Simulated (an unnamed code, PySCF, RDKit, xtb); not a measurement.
# Which structure has the formula BSiSbH4?, part 2 of 2

Only the formula BSiSbH4 is given. Aim: find the structure of lowest free energy at 298.15 K, then its properties.

xtb, the unnamed code and PySCF; isolated molecules. Earlier steps stand in the parts before.

### 10 c606a at CCSD(T)/def2-TZVP

File input.yaml:

```yaml
crystal:
  periodic: [false, false, false]
  atoms:
    - {symbol: B, position_ang: [-1.580982, -1.416487, 0.661268]}
    - {symbol: Sb, position_ang: [-0.270665, 0.224653, -0.027554]}
    - {symbol: Si, position_ang: [0.666614, -1.400047, -1.512105]}
    - {symbol: H, position_ang: [-1.511804, -2.532518, 0.204011]}
    - {symbol: H, position_ang: [-2.391818, -1.179461, 1.525658]}
    - {symbol: H, position_ang: [0.232633, -2.826759, -1.596378]}
    - {symbol: H, position_ang: [1.767534, -1.154600, -2.496903]}
basis:
  gaussian: {orbitals: def2-TZVP}
correlation: {method: ccsd_t, frozen_orbitals: {B: 1, Si: 5, H: 0, Sb: 4}}
```

Launch:

```sh
$ dft run input.yaml --threads 1 --pin off --max-ram 2610MiB --events-out events.jsonl --progress --plain --runs-dir runs
```

Output (excerpt; [...] marks lines left out):

```text
Warning: RAYON_NUM_THREADS=1 ignored (pool sized by the plan → 1); use --threads N
Functional definition: HF
  name "HF"
[...]
1078 factors; integrals over basis functions are off by at most 1.0e-3 eV
[...]
mean field -15106.92507770 eV, -555.1692567637 hartree, gradient 2.9e-6 eV, S^2 0.000000; 0 other end points of the search recorded, 0 dependent functions left out; unrestricted orbitals would lower it
10 core orbitals not correlated: weight in the atoms' cores, before any rotation towards them, 1.000 or more for the frozen orbitals, at most 0.000 for the correlated occupied ones
reference -15106.92507770 eV, -555.1692567637 hartree; 13, 13 occupied and 119, 119 virtual orbitals, 1078 factors
second order -15.23420704 eV of doubles, -0.00000000 eV of singles
cycle   1  -15.25002470 eV  change   -1.6e-2 eV  update   1.1e-1
[...]
cycle  11  -15.84695532 eV  change   -1.6e-5 eV  update   1.5e-5
perturbative correction -0.65550738 eV, -0.0240894519 hartree
Total energy: -15123.42754040 eV, -555.7757110823 hartree
```

Wall time 35 s (1 thread of Arm Neoverse V2, shared host); peak memory 0.92 GiB.

For c486, c606a, c080a the log finds that unrestricted Hartree-Fock orbitals lie lower, a sign to watch the closed-shell reference there.

### 11 The ranking

Energies in kcal/mol from c606a; G adds the thermal terms to the CCSD(T)/def2-TZVP energy.

| label | SMILES | spin | PBE0-D3(BJ)/def2-SVP | HF/def2-TZVP | MP2/def2-TZVP | CCSD(T)/def2-TZVP | G | share at equilibrium | T1 |
| --- | --- | --- | --- | --- | --- | --- | --- | --- | --- |
| c606a | [BH2][Sb]=[SiH2] | singlet | 0.0 | 0.0 | 0.0 | 0.0 | 0.0 | 99.2 % | 0.017 |
| c486 | [H]1[BH]2[SiH2][Sb]12 ‡ | singlet | -0.9 | 10.5 | 1.9 | 2.4 | 2.9 | 0.7 % | 0.017 |
| c080a | B[SiH]=[SbH] | singlet | 3.4 | 5.3 | 8.9 | 5.1 | 4.4 | 0.1 % | 0.019 |
| c737a | [BH]1[SiH2][SbH]1 | singlet | 6.2 | 13.9 | 10.2 | 9.0 | 8.2 | < 0.1 % | 0.018 |

‡ marks the bonded skeleton alone, with all bonds drawn single: no Lewis structure was assigned that passes a check against the bond lengths.

Lowest found: c606a, `[BH2][Sb]=[SiH2]`, a singlet of point group Cs. Bond lengths: B1–Sb2 2.210 Å, Sb2–Si3 2.392 Å, B1–H4 1.208 Å, B1–H5 1.209 Å, Si3–H6 1.494 Å, Si3–H7 1.497 Å. Angles: B1–Sb2–Si3 85.5°, Sb2–B1–H4 122.3°, Sb2–B1–H5 118.4°, Sb2–Si3–H6 124.7°, Sb2–Si3–H7 125.8°, H4–B1–H5 119.4°, H6–Si3–H7 109.5°.

```xyz
7

B    -1.5810   -1.4165    0.6613
Sb   -0.2707    0.2247   -0.0276
Si    0.6666   -1.4000   -1.5121
H    -1.5118   -2.5325    0.2040
H    -2.3918   -1.1795    1.5257
H     0.2326   -2.8268   -1.5964
H     1.7675   -1.1546   -2.4969
```

### 12 Density, orbitals and dipole (PBE0/def2-TZVPD)

File input.yaml:

```yaml
crystal:
  periodic: [false, false, false]
  atoms:
    - symbol: B
      position_ang: [-1.580982, -1.416487, 0.661268]
    - symbol: Sb
      position_ang: [-0.270665, 0.224653, -0.027554]
    - symbol: Si
      position_ang: [0.666614, -1.400047, -1.512105]
    - symbol: H
      position_ang: [-1.511804, -2.532518, 0.204011]
    - symbol: H
      position_ang: [-2.391818, -1.179461, 1.525658]
    - symbol: H
      position_ang: [0.232633, -2.826759, -1.596378]
    - symbol: H
      position_ang: [1.767534, -1.154600, -2.496903]
basis:
  gaussian: {orbitals: def2-TZVPD}
magnetization: {spin_polarized: false}
hamiltonian: {xc: pbe0}
output: {forces: true, orbitals: {seedname: orbitals}}
```

Launch:

```sh
$ dft run input.yaml --threads 1 --pin off --max-ram 2610MiB --events-out events.jsonl --progress --plain --runs-dir runs
```

Output (excerpt; [...] marks lines left out):

```text
Warning: RAYON_NUM_THREADS=1 ignored (pool sized by the plan → 1); use --threads N
Functional definition: PBE0
  name "PBE0"
[...]
1148 factors; their error is unknown
[...]
mean field -15151.53241654 eV, -556.8085462305 hartree, gradient 3.8e-5 eV, S^2 0.000000; 0 other end points of the search recorded, 0 dependent functions left out
[...]
reference -15151.53245159 eV, -556.8085475182 hartree; 23, 23 occupied and 149, 149 virtual orbitals, 1148 factors
Total energy: -15151.53245159 eV, -556.8085475182 hartree
Atom 0 at    -1.580982    -1.416487     0.661268 Å, force    -0.127876    -0.166886     0.064253 eV/Å
Atom 1 at    -0.270665     0.224653    -0.027554 Å, force    -0.005595    -0.147786    -0.046530 eV/Å
Atom 2 at     0.666614    -1.400047    -1.512105 Å, force    -0.016956    -0.008861     0.012204 eV/Å
Atom 3 at    -1.511804    -2.532518     0.204011 Å, force    -0.007892     0.291278     0.109089 eV/Å
Atom 4 at    -2.391818    -1.179461     1.525658 Å, force     0.202703    -0.059138    -0.215615 eV/Å
Atom 5 at     0.232633    -2.826759    -1.596378 Å, force     0.044446     0.129732     0.003653 eV/Å
Atom 6 at     1.767534    -1.154600    -2.496903 Å, force    -0.088829    -0.038338     0.072946 eV/Å
Dipole moment:     0.153980    -0.078863    -0.176910 e Å
```

Wall time 7.5 s (1 thread of Arm Neoverse V2, shared host).

### 13 Frequencies after a tight-binding relaxation (GFN2-xTB)

File start.xyz:

```xyz
7
c606a
B     -1.580982    -1.416487     0.661268
Sb    -0.270665     0.224653    -0.027554
Si     0.666614    -1.400047    -1.512105
H     -1.511804    -2.532518     0.204011
H     -2.391818    -1.179461     1.525658
H      0.232633    -2.826759    -1.596378
H      1.767534    -1.154600    -2.496903
```

Launch:

```sh
$ xtb start.xyz --gfn 2 --ohess tight
```

Output (excerpt; [...] marks lines left out):

```text
* xtb version 6.7.1
[...]
          :  # basis functions                  28          :
[...]
          :  # electrons                        16          :
[...]
          :  Hamiltonian                  GFN2-xTB          :
[...]
          :  net charge                          0          :
          :  unpaired electrons                  0          :
[...]
   *** convergence criteria satisfied after 18 iterations ***
[...]
   *** GEOMETRY OPTIMIZATION CONVERGED AFTER 14 ITERATIONS ***
[...]
   *** convergence criteria satisfied after 3 iterations ***
[...]
         ::                     SUMMARY                     ::
         :::::::::::::::::::::::::::::::::::::::::::::::::::::
         :: total energy              -7.164437400308 Eh    ::
         :: gradient norm              0.000344795488 Eh/a0 ::
         :: HOMO-LUMO gap              1.416928309995 eV    ::
         ::.................................................::
         :: SCC energy                -7.222737874524 Eh    ::
         :: -> isotropic ES            0.021985755352 Eh    ::
         :: -> anisotropic ES          0.001170586479 Eh    ::
         :: -> anisotropic XC         -0.006225370555 Eh    ::
         :: -> dispersion             -0.004934036731 Eh    ::
         :: repulsion energy           0.058300474217 Eh    ::
         :: add. restraining           0.000000000000 Eh    ::
         :: total charge              -0.000000000000 e     ::
         :::::::::::::::::::::::::::::::::::::::::::::::::::::
[...]
         8        2.0000           -0.3231935              -8.7945 (HOMO)
         9                         -0.2711226              -7.3776 (LUMO)
[...]
     #   Z          covCN         q      C6AA      α(0)
     1   5          2.848     0.207    18.149     7.113
     2  51          1.917    -0.141   431.268    40.660
     3  14          2.785     0.379   179.827    29.443
     4   1          0.940    -0.139     7.138     4.177
     5   1          0.940    -0.132     6.826     4.085
     6   1          0.917    -0.067     4.527     3.328
     7   1          0.919    -0.106     5.785     3.762
[...]
          | TOTAL ENERGY               -7.164437400311 Eh   |
          | TOTAL ENTHALPY             -7.122057916495 Eh   |
          | TOTAL FREE ENERGY          -7.159350311527 Eh   |
          | GRADIENT NORM               0.000344843110 Eh/α |
[...]
```

### 14 Electronic excitations (TD-B3LYP/def2-SVPD)

An in-house driver calls PySCF's response routines at TD-B3LYP/def2-SVPD; it has no typed input.

Output:

```text
coarse grid: 29512 points
cycle   1  E = -554.7136550747  dE = -2.330e+01  |g| = 2.819e+00  |ddm| = 1.344e+01
cycle   2  E = -542.1999016902  dE =  1.251e+01  |g| = 8.429e+00  |ddm| = 2.430e+01
cycle   3  E = -555.2686096682  dE = -1.307e+01  |g| = 1.708e+00  |ddm| = 2.164e+01
cycle   4  E = -556.2621913551  dE = -9.936e-01  |g| = 1.149e+00  |ddm| = 3.782e+00
cycle   5  E = -556.9244836204  dE = -6.623e-01  |g| = 1.934e-01  |ddm| = 1.730e+00
cycle   6  E = -556.9355469971  dE = -1.106e-02  |g| = 9.962e-02  |ddm| = 6.115e-01
cycle   7  E = -556.9388969093  dE = -3.350e-03  |g| = 4.588e-02  |ddm| = 2.083e-01
cycle   8  E = -556.9398160761  dE = -9.192e-04  |g| = 1.352e-02  |ddm| = 8.753e-02
cycle   9  E = -556.9399128005  dE = -9.672e-05  |g| = 1.596e-03  |ddm| = 2.561e-02
cycle  10  E = -556.9399142039  dE = -1.403e-06  |g| = 2.167e-04  |ddm| = 3.972e-03
final grid: 58672 points
cycle  11  E = -556.9399041308  dE = -1.926e-08  |g| = 2.156e-04  |ddm| = 2.080e-03
cycle  12  E = -556.9399040937  dE =  3.707e-08  |g| = 3.563e-04  |ddm| = 9.961e-04
cycle  13  E = -556.9399041519  dE = -5.821e-08  |g| = 5.575e-05  |ddm| = 6.644e-04
cycle  14  E = -556.9399041532  dE = -1.262e-09  |g| = 2.512e-05  |ddm| = 1.263e-04
cycle  15  E = -556.9399041535  dE = -2.941e-10  |g| = 2.017e-06  |ddm| = 3.700e-05
converged SCF energy = -556.9399041535

Static polarisability (au): isotropic 100.842, principal 69.832 100.243 132.451

Singlet excitations
state   eV       nm        f      main configurations
  1   3.0732    403.4   0.00080   H-1->L 0.99
  2   3.2371    383.0   0.13294   H->L 0.93
  3   3.8023    326.1   0.00022   H-2->L 0.98
  4   4.4265    280.1   0.08197   H->L+1 0.92
  5   4.5244    274.0   0.00527   H-1->L+1 0.93
  6   4.7154    262.9   0.00776   H->L+2 0.97
  7   5.2521    236.1   0.00275   H-2->L+1 0.81, H-3->L 0.14
  8   5.4709    226.6   0.00020   H-3->L 0.83, H-2->L+1 0.14

Triplet excitations (Tamm-Dancoff, eV): 1.6956 2.7803 3.3373
```

The roots found:

| excited state | energy (eV) | strength |
| --- | --- | --- |
| 1 | 3.073 | 0.0008 |
| 2 | 3.237 | 0.1329 |
| 3 | 3.802 | 0.0002 |
| 4 | 4.426 | 0.0820 |
| 5 | 4.524 | 0.0053 |
| 6 | 4.715 | 0.0078 |
| 7 | 5.252 | 0.0027 |
| 8 | 5.471 | 0.0002 |

### 15 The cation at the same geometry (PBE0/def2-TZVPD)

File input.yaml:

```yaml
basis:
  gaussian: {orbitals: def2-TZVPD}
crystal:
  periodic: [false, false, false]
  atoms:
    - {symbol: B, position_ang: [-1.580982, -1.416487, 0.661268]}
    - {symbol: Sb, position_ang: [-0.270665, 0.224653, -0.027554]}
    - {symbol: Si, position_ang: [0.666614, -1.400047, -1.512105]}
    - {symbol: H, position_ang: [-1.511804, -2.532518, 0.204011]}
    - {symbol: H, position_ang: [-2.391818, -1.179461, 1.525658]}
    - {symbol: H, position_ang: [0.232633, -2.826759, -1.596378]}
    - {symbol: H, position_ang: [1.767534, -1.154600, -2.496903]}
total_charge: 1
magnetization: {spin_polarized: true, initial_magnetization: 1}
hamiltonian: {xc: {name: PBE0}}
```

Launch:

```sh
$ dft run input.yaml --threads 1 --pin off --max-ram 2610MiB --events-out events.jsonl --progress --plain --runs-dir runs
```

Output:

```text
Warning: RAYON_NUM_THREADS=1 ignored (pool sized by the plan → 1); use --threads N
Functional definition: PBE0
  name "PBE0"
  parameter a = 0.25
  parameter kappa = 0.804
  parameter beta = 0.06672455060314922
  exchange = (1 - a)*pbe_x(kappa = kappa, mu = beta*pi^2/3) + a*exact_x
  correlation = pbe_c(beta = beta)
1148 factors; their error is unknown
mean field evaluation 1: about -15138.1987 eV, gradient 2.6e1 eV
mean field evaluation 2: about -15125.3768 eV, gradient 4.2e1 eV
mean field evaluation 4: about -15142.9022 eV, gradient 3.4e0 eV
mean field evaluation 8: about -15142.9866 eV, gradient 1.3e-1 eV
mean field evaluation 16: about -15143.1473 eV, gradient 5.5e-4 eV
mean field -15143.14732887 eV, -556.5003999422 hartree, gradient 1.8e-5 eV, S^2 0.753347; 2 other end points of the search recorded, 0 dependent functions left out
reference -15143.14736456 eV, -556.5004012535 hartree; 23, 22 occupied and 149, 150 virtual orbitals, 1148 factors
Total energy: -15143.14736456 eV, -556.5004012535 hartree
```

Wall time 14 s (1 thread of Arm Neoverse V2, shared host).

Difference from the parent: 8.39 eV.

### 16 The anion at the same geometry (PBE0/def2-TZVPD)

File input.yaml:

```yaml
crystal:
  periodic: [false, false, false]
  atoms:
    - symbol: B
      position_ang: [-1.580982, -1.416487, 0.661268]
    - symbol: Sb
      position_ang: [-0.270665, 0.224653, -0.027554]
    - symbol: Si
      position_ang: [0.666614, -1.400047, -1.512105]
    - symbol: H
      position_ang: [-1.511804, -2.532518, 0.204011]
    - symbol: H
      position_ang: [-2.391818, -1.179461, 1.525658]
    - symbol: H
      position_ang: [0.232633, -2.826759, -1.596378]
    - symbol: H
      position_ang: [1.767534, -1.154600, -2.496903]
basis:
  gaussian:
    orbitals: def2-TZVPD
total_charge: -1
magnetization:
  spin_polarized: true
  initial_magnetization: 1
hamiltonian:
  xc: {name: PBE0}
scf:
  lower_state_search: off
```

Launch:

```sh
$ dft run input.yaml --threads 1 --pin off --max-ram 2610MiB --events-out events.jsonl --progress --plain --runs-dir runs
```

Output (excerpt; [...] marks lines left out):

```text
Warning: RAYON_NUM_THREADS=1 ignored (pool sized by the plan → 1); use --threads N
Functional definition: PBE0
  name "PBE0"
[...]
1148 factors; their error is unknown
[...]
mean field -15152.88314959 eV, -556.8581847545 hartree, gradient 6.3e-6 eV, S^2 0.778736; 0 other end points of the search recorded, 0 dependent functions left out
reference -15152.88318739 eV, -556.8581861436 hartree; 24, 23 occupied and 148, 149 virtual orbitals, 1148 factors
Total energy: -15152.88318739 eV, -556.8581861436 hartree
Checks for a lower state left out: stability, starts, cluster_reference, orbital_swaps, neighbouring_geometries, increment
```

Wall time 7.2 s (1 thread of Arm Neoverse V2, shared host).

Parent less the species with the added electron: 1.35 eV.

### 17 The triplet at the same geometry (PBE0/def2-TZVPD)

Edit input.yaml of step 16 so:

```diff
@@ -20,9 +20,6 @@
     orbitals: def2-TZVPD
-total_charge: -1
 magnetization:
   spin_polarized: true
-  initial_magnetization: 1
+  initial_magnetization: 2
 hamiltonian:
   xc: {name: PBE0}
-scf:
-  lower_state_search: off
```

Launch:

```sh
$ dft run input.yaml --threads 1 --pin off --max-ram 2610MiB --events-out events.jsonl --progress --plain --runs-dir runs
```

Output:

```text
Warning: RAYON_NUM_THREADS=1 ignored (pool sized by the plan → 1); use --threads N
Functional definition: PBE0
  name "PBE0"
  parameter a = 0.25
  parameter kappa = 0.804
  parameter beta = 0.06672455060314922
  exchange = (1 - a)*pbe_x(kappa = kappa, mu = beta*pi^2/3) + a*exact_x
  correlation = pbe_c(beta = beta)
1148 factors; their error is unknown
mean field evaluation 1: about -15144.9581 eV, gradient 2.5e1 eV
mean field evaluation 2: about -15126.4565 eV, gradient 4.7e1 eV
mean field evaluation 4: about -15149.6382 eV, gradient 2.9e0 eV
mean field evaluation 8: about -15149.7483 eV, gradient 1.9e-1 eV
mean field evaluation 16: about -15149.9114 eV, gradient 9.0e-4 eV
mean field -15149.91139025 eV, -556.7489746127 hartree, gradient 5.3e-5 eV, S^2 2.011307; 2 other end points of the search recorded, 0 dependent functions left out
reference -15149.91142725 eV, -556.7489759725 hartree; 24, 22 occupied and 148, 150 virtual orbitals, 1148 factors
Total energy: -15149.91142725 eV, -556.7489759725 hartree
```

It took 12 s on 1 thread of Arm Neoverse V2, shared host.

It lies 1.62 eV above the singlet.

### 18 Stability of the closed-shell solution (PBE0/def2-SVP)

File mol.xyz:

```xyz
7
BH4SbSi
B     -1.580982    -1.416487     0.661268
Sb    -0.270665     0.224653    -0.027554
Si     0.666614    -1.400047    -1.512105
H     -1.511804    -2.532518     0.204011
H     -2.391818    -1.179461     1.525658
H      0.232633    -2.826759    -1.596378
H      1.767534    -1.154600    -2.496903
```

File calc.py:

```python
from pyscf import gto, dft

system = gto.M(
    atom='mol.xyz',
    verbose=3,
    max_memory=1860,
    charge=0,
    basis='def2-svp',
    spin=0,
    ecp={'Sb': 'def2-svp'},
)

myscf = dft.RKS(system, xc='pbe0')
myscf = myscf.density_fit(auxbasis='def2-universal-jkfit')
myscf.grids.level = 3
myscf.max_cycle = 100
myscf.kernel()
if not myscf.converged:
    myscf = myscf.newton().run(myscf.mo_coeff, myscf.mo_occ)

etot = myscf.e_tot
print('Final energy', etot)
mo_i, mo_e, stable_i, stable_e = myscf.stability(internal=True, external=True, return_status=True)
print('stable: internal', stable_i, 'external', stable_e)
```

Launch:

```sh
$ OMP_NUM_THREADS=1 python calc.py
```

Output:

```text
converged SCF energy = -556.672146354345
Final energy -556.6721463543446
<class 'pyscf.df.df_jk.DFRKS'> wavefunction is stable in the internal stability analysis
<class 'pyscf.df.df_jk.DFRKS'> wavefunction is stable in the real -> complex stability analysis
<class 'pyscf.df.df_jk.DFRKS'> wavefunction is stable in the RHF/RKS -> UHF/UKS stability analysis
stable: internal True external True
```

### 19 Summary of results

The summary covers parts 1 to 2.

| quantity | value |
| --- | --- |
| lowest structure found | [BH2][Sb]=[SiH2], singlet, Cs |
| next finalist | [H]1[BH]2[SiH2][Sb]12 ‡, singlet, 2.9 kcal/mol higher in G |
| share at equilibrium, among the finalists | 99.2 % |
| funnel | 36 starts, 25 minima at GFN2-xTB, 18 screening runs, 6 relaxed, 4 ranked |
| harmonic wavenumbers, lowest and highest (PBE0-D3(BJ)/def2-SVP) | 101 and 2688 cm⁻¹ |
| rotational constants, same geometry | 0.2581, 0.1121, 0.07815 cm⁻¹ |
| dipole moment (PBE0/def2-TZVPD) | 1.19 D |
| HOMO energy (PBE0/def2-TZVPD) | -6.58 eV |
| LUMO energy (PBE0/def2-TZVPD) | -2.89 eV |
| HOMO–LUMO gap (PBE0/def2-TZVPD) | 3.68 eV |
| lowest excitation (TD-B3LYP/def2-SVPD) | 3.07 eV (f = 0.001) |
| strongest of the states computed, same level | 3.24 eV (f = 0.133) |
| lowest triplet excitation, same level, Tamm-Dancoff | 1.70 eV |
| vertical ionisation energy | 8.39 eV |
| vertical electron affinity | 1.35 eV |
| vertical triplet less singlet | +1.62 eV |

In words: The lowest structure found is `[BH2][Sb]=[SiH2]`. The margin, 2.9 kcal/mol, is modest. HF/def2-TZVP and MP2/def2-TZVP already put its bonding pattern lowest among the structures in one piece; PBE0-D3(BJ)/def2-SVP favours the singlet [H]1[BH]2[SiH2][Sb]12 ‡. Spin-orbit coupling, which matters for elements this heavy, is left out. The search is not exhaustive (a finite list of starts, one conformer a finalist), so a lower isomer can't be ruled out. Patterns outside the rules of the enumeration were met only by chance. The lowest isomer need not be the one that is made and kept in a bottle, which depends on barriers.

‡ marks the bonded skeleton alone, with all bonds drawn single: no Lewis structure was assigned that passes a check against the bond lengths.
